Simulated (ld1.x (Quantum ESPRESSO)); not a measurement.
# A PAW potential for Ta, from input to tests

Do these settings give a usable potential? It is generated, then checked for transferability, scattering, ghosts and hardness.

The numbers are computed with ld1.x (Quantum ESPRESSO) 7.5 (PBE, scalar-relativistic, spin-unpolarised reference atom).

## 1. Starting point

Typed settings, in words:

* element: tantalum (Ta, Z = 73)
* type: PAW
* frozen core: [Kr] 4d10 4f14
* valence charge: 13
* reference configuration: 5s2 5p6 5d3 6s2 6p0
* partial waves: 5s (bound): rcut 1.95, rcutus 2.15 bohr; 6s (bound): rcut 1.95, rcutus 2.15 bohr; 5p (bound): rcut 2.00, rcutus 2.15 bohr; 6p (bound, empty): rcut 2.00, rcutus 2.15 bohr; 5d (bound): rcut 2.60, rcutus 2.95 bohr; 5d channel at 1.3 Ry: rcut 2.60, rcutus 2.95 bohr; 5f channel at 0.45 Ry: rcut 2.30, rcutus 3.05 bohr; 5f channel at 1.4 Ry: rcut 2.30, rcutus 3.05 bohr
* local potential: all-electron potential smoothed inside 1.80 bohr (lloc = -2)
* core correction: Bessel-smoothed model core inside 1.20 bohr
* augmentation charge: PSQ, inside the norm-conserving radii

The nodes and maxima of the atom's own shells, from an earlier all-electron run, set the scale for the radii.

All-electron outer shells of the reference configuration (PBE, scalar-relativistic, ld1.x):

```csv
shell,level (eV),outermost node (bohr),outermost maximum (bohr)
4d,-222.19,0.22,0.46
5s,-73.00,0.54,0.98
5p,-39.40,0.58,1.13
4f,-24.70,–,0.44
6s,-5.44,1.32,2.78
5d,-3.59,0.65,1.58
6p,-1.39,1.60,3.89
```

## 2. Generating the potential

File Ta.in:

```
 &input
   title='Ta', zed=73., rel=1, dft='PBE', iswitch=3,
   config='[Xe] 4f14 5d3 5f-2 6s2 6p0',
   nld=4, rlderiv=3.30, eminld=-7.0, emaxld=5.0, deld=0.02
 /
 &inputp
   pseudotype=3, lpaw=.true., tm=.true., lloc=-2, rcloc=1.80,
   nlcc=.true., new_core_ps=.true., rcore=1.20,
   which_augfun='PSQ', rmatch_augfun_nc=.true.,
   file_pseudopw='Ta.UPF', file_wfcaegen='ae.wfc', file_wfcncgen='nc.wfc', file_beta='beta', file_chi='chi', file_wfcusgen='us.wfc'
 /
8
5S  1  0   2.00   0.00  1.95  2.15  0.0
6S  2  0   2.00   0.00  1.95  2.15  0.0
5P  2  1   6.00   0.00  2.00  2.15  0.0
6P  3  1   0.00   0.00  2.00  2.15  0.0
5D  3  2   3.00   0.00  2.60  2.95  0.0
5D  3  2   0.00   1.30  2.60  2.95  0.0
5F  4  3  -2.00   0.45  2.30  3.05  0.0
5F  4  3  -2.00   1.40  2.30  3.05  0.0
 &test
   configts(1)='5s2 5p6 5d3 6s2 6p0'
 /
```

Started as:

```sh
$ ld1.x < Ta.in > Ta.out
```

Output in Ta.out (without the banner and most projector matrices):

```text
     Program LD1 v.7.5
     --------------------------- All-electron run ----------------------------

     Ta
     scalar relativistic calculation

     atomic number is 73.00
     dft =PBE   lsd =0 sic =0 latt =0  beta=0.20 tr2=1.0E-14
     Exchange-correlation= PBE
                           (   1   4   3   4   0   0   0)
     mesh =1273 r(mesh) = 100.43799 a.u. xmin = -7.00 dx = 0.01250
     1 Ry =  13.60569312 eV, c = 137.03599908

     n l     nl                  e(Ry)          e(Ha)          e(eV)
     1 0     1S 1( 2.00)     -4951.7605     -2475.8802    -67372.1337
     2 0     2S 1( 2.00)      -850.7551      -425.3776    -11575.1131
     2 1     2P 1( 6.00)      -745.4767      -372.7383    -10142.7271
     3 0     3S 1( 2.00)      -194.8940       -97.4470     -2651.6676
     3 1     3P 1( 6.00)      -163.5864       -81.7932     -2225.7059
     4 0     4S 1( 2.00)       -39.7359       -19.8680      -540.6347
     4 1     4P 1( 6.00)       -29.4680       -14.7340      -400.9329
     3 2     3D 1(10.00)      -127.0809       -63.5405     -1729.0238
     5 0     5S 1( 2.00)        -5.3656        -2.6828       -73.0021
     5 1     5P 1( 6.00)        -2.8957        -1.4479       -39.3986
     4 2     4D 1(10.00)       -16.3309        -8.1655      -222.1936
     4 3     4F 1(14.00)        -1.8157        -0.9079       -24.7045
     5 2     5D 1( 3.00)        -0.2639        -0.1320        -3.5906
     6 0     6S 1( 2.00)        -0.4000        -0.2000        -5.4422
     6 1     6P 1( 0.00)        -0.1023        -0.0511        -1.3912

     final scf error:  1.8E-15 reached in  29 iterations

     Etot =  -31209.127620 Ry,  -15604.563810 Ha, -424621.813034 eV

     Ekin =   34296.311234 Ry,   17148.155617 Ha,  466625.085903 eV
     Encl =  -77083.937461 Ry,  -38541.968731 Ha,-1048780.397810 eV
     Eh   =   12208.679052 Ry,    6104.339526 Ha,  166107.540615 eV
     Exc  =    -630.180445 Ry,    -315.090222 Ha,   -8574.041741 eV

     normalization and overlap integrals

     s(1S/1S) =  1.000000  <r> =   0.0187  <r2> =    0.0005  r(max) =   0.0116
     s(2S/2S) =  1.000000  <r> =   0.0789  <r2> =    0.0074  r(max) =   0.0670
     s(2P/2P) =  1.000000  <r> =   0.0706  <r2> =    0.0061  r(max) =   0.0549
     s(3S/3S) =  1.000000  <r> =   0.2048  <r2> =    0.0479  r(max) =   0.1891
     s(3P/3P) =  1.000000  <r> =   0.2049  <r2> =    0.0487  r(max) =   0.1868
     s(4S/4S) =  1.000000  <r> =   0.4587  <r2> =    0.2376  r(max) =   0.4262
     s(4P/4P) =  1.000000  <r> =   0.4877  <r2> =    0.2706  r(max) =   0.4480
     s(3D/3D) =  1.000000  <r> =   0.1856  <r2> =    0.0404  r(max) =   0.1529
     s(5S/5S) =  1.000000  <r> =   1.1000  <r2> =    1.3609  r(max) =   0.9847
     s(5P/5P) =  1.000000  <r> =   1.2940  <r2> =    1.9028  r(max) =   1.1298
     s(4D/4D) =  1.000000  <r> =   0.5231  <r2> =    0.3173  r(max) =   0.4593
     s(4F/4F) =  1.000000  <r> =   0.6395  <r2> =    0.5210  r(max) =   0.4424
     s(5D/5D) =  1.000000  <r> =   2.2575  <r2> =    6.3202  r(max) =   1.5833
     s(6S/6S) =  1.000000  <r> =   3.2994  <r2> =   12.4368  r(max) =   2.7789
     s(6P/6P) =  1.000000  <r> =   4.9596  <r2> =   28.8401  r(max) =   3.8944

     ------------------------ End of All-electron run ------------------------

     --------------------- Generating PAW atomic setup --------------------

      Generating local potential from pseudized AE potential:
      Matching radius rcloc =   1.8000
      Enforcing V''(0)=0 (lloc=-2)

      Local pseudo, rcloc= 1.794 Estimated cut-off energy=    10.00 Ry

      Computing core charge for nlcc:

       r > 1.20 : true rho core
      Core charge pseudized with two Bessel functions
      Integrated core pseudo-charge :  10.99
      Wfc-us  5S rcutus= 2.137  Estimated cut-off energy=    12.68 Ry
      Wfc-us  6S rcutus= 2.137  Estimated cut-off energy=    25.84 Ry
      Wfc-us  5P rcutus= 2.137  Estimated cut-off energy=    18.86 Ry
      Wfc-us  6P rcutus= 2.137  Estimated cut-off energy=    35.07 Ry
      Wfc-us  5D rcutus= 2.958  Estimated cut-off energy=    13.32 Ry
      Wfc-us  5D rcutus= 2.958  Estimated cut-off energy=    11.37 Ry
      Wfc-us  5F rcutus= 3.033  Estimated cut-off energy=    15.53 Ry
      Wfc-us  5F rcutus= 3.033  Estimated cut-off energy=    16.70 Ry

     Required augmentation: PSQ   radius:    3.050000

     Q pseudized with Bessel functions
     Expected ecutrho=     133.9141 due to l1=  3   l2=  3

     Estimated PAW energy = -726.421110 Ryd

     The PAW screened D coefficients
    -1.08637     1.73921     0.00000     0.00000     0.00000     0.00000
     0.00000     0.00000
     1.73921     0.90894     0.00000     0.00000     0.00000     0.00000
     0.00000     0.00000
     0.00000     0.00000    -1.42500     0.06714     0.00000     0.00000
     0.00000     0.00000
     0.00000     0.00000     0.06714    -0.19361     0.00000     0.00000
     0.00000     0.00000
     0.00000     0.00000     0.00000     0.00000    -0.26351    -0.03165
     0.00000     0.00000
     0.00000     0.00000     0.00000     0.00000    -0.03165     0.22648
     0.00000     0.00000
     0.00000     0.00000     0.00000     0.00000     0.00000     0.00000
     0.00773     0.01011
     0.00000     0.00000     0.00000     0.00000     0.00000     0.00000
     0.01011     0.02082

     The PAW descreened D coefficients (US)
     0.01284    -0.78662     0.00000     0.00000     0.00000     0.00000
     0.00000     0.00000
    -0.78662    -1.83489     0.00000     0.00000     0.00000     0.00000
     0.00000     0.00000
     0.00000     0.00000     0.52827    -0.76680     0.00000     0.00000
     0.00000     0.00000
     0.00000     0.00000    -0.76680    -1.09647     0.00000     0.00000
     0.00000     0.00000
     0.00000     0.00000     0.00000     0.00000     1.23890     1.54180
     0.00000     0.00000
     0.00000     0.00000     0.00000     0.00000     1.54180     1.62450
     0.00000     0.00000
     0.00000     0.00000     0.00000     0.00000     0.00000     0.00000
     0.04121     0.05835
     0.00000     0.00000     0.00000     0.00000     0.00000     0.00000
     0.05835     0.14704

     ------------------- End of pseudopotential generation -------------------

     [... the all-electron block is printed once more ...]


     Computing logarithmic derivative in   3.28975
     Computing logarithmic derivative in   3.28975
     Computing the partial wave expansion
     R is outside the sphere for l=    0 j= 0.00
     R is outside the sphere for l=    0 j= 0.00
     R is outside the sphere for l=    1 j= 0.00
     R is outside the sphere for l=    1 j= 0.00
     R is outside the sphere for l=    2 j= 0.00
     R is outside the sphere for l=    2 j= 0.00
     R is outside the sphere for l=    3 j= 0.00
     R is outside the sphere for l=    3 j= 0.00

     ---------------------- Testing the pseudopotential ----------------------

     Ta
     scalar relativistic calculation

     atomic number is 73.00   valence charge is 13.00
     dft = SLA  PW   PBX  PBC   lsd =0 sic =0 latt =0  beta=0.20 tr2=1.0E-14
     mesh =1273 r(mesh) = 100.43799 xmin = -7.00 dx = 0.01250

     n l     nl             e AE (Ry)        e PS (Ry)    De AE-PS (Ry)
     1 0     5S   1( 2.00)       -5.36556       -5.36525       -0.00030
     2 1     5P   1( 6.00)       -2.89574       -2.89555       -0.00019
     3 2     5D   1( 3.00)       -0.26390       -0.26387       -0.00003
     2 0     6S   1( 2.00)       -0.40000       -0.39993       -0.00006
     3 1     6P   1( 0.00)       -0.10225       -0.10227        0.00002

     eps = 7.2E-15  iter = 12

     Etot =  -31209.127620 Ry,  -15604.563810 Ha, -424621.813034 eV
     Etotps =  -726.421105 Ry,    -363.210552 Ha,   -9883.462629 eV

     Ekin =     226.197326 Ry,     113.098663 Ha,    3077.571399 eV
     Encl =    -412.576260 Ry,    -206.288130 Ha,   -5613.385982 eV
     Ehrt =      90.138615 Ry,      45.069307 Ha,    1226.398330 eV
     Ecxc =    -630.180785 Ry,    -315.090393 Ha,   -8574.046376 eV
     (Ecc =     -22.678271 Ry,     -11.339135 Ha,    -308.553594 eV)

     ---------------------- End of pseudopotential test ----------------------
```

Run time: 3 s. Hardware: 1 thread of Neoverse-V1, shared host. (Generation and the later configuration tests together.)

All-electron and pseudo partial waves u(r) = r·R(r), from the program's wave files:

```
r (bohr)    6p AE    6p PS
   0.152  -0.0772  -0.0343
   0.305   0.0834  -0.1276
   0.458   0.0890  -0.2511
   0.610  -0.0319  -0.3670
   0.762  -0.1393  -0.4431
   0.915  -0.1913  -0.4593
   1.068  -0.1915  -0.4129
   1.220  -0.1558  -0.3196
   1.372  -0.0991  -0.2024
   1.525  -0.0320  -0.0840
   1.678   0.0377   0.0189
   1.830   0.1050   0.1012
   1.982   0.1679   0.1677
   2.135   0.2253   0.2253
   2.288   0.2763   0.2763
   2.440   0.3207   0.3207
   2.592   0.3588   0.3588
   2.745   0.3913   0.3913
   2.898   0.4181   0.4181
   3.050   0.4396   0.4396
   3.202   0.4565   0.4565
   3.355   0.4692   0.4692
   3.508   0.4780   0.4780
   3.660   0.4835   0.4835
   3.812   0.4859   0.4859
   3.965   0.4857   0.4857
```

(Continued in part 2 of 2.)
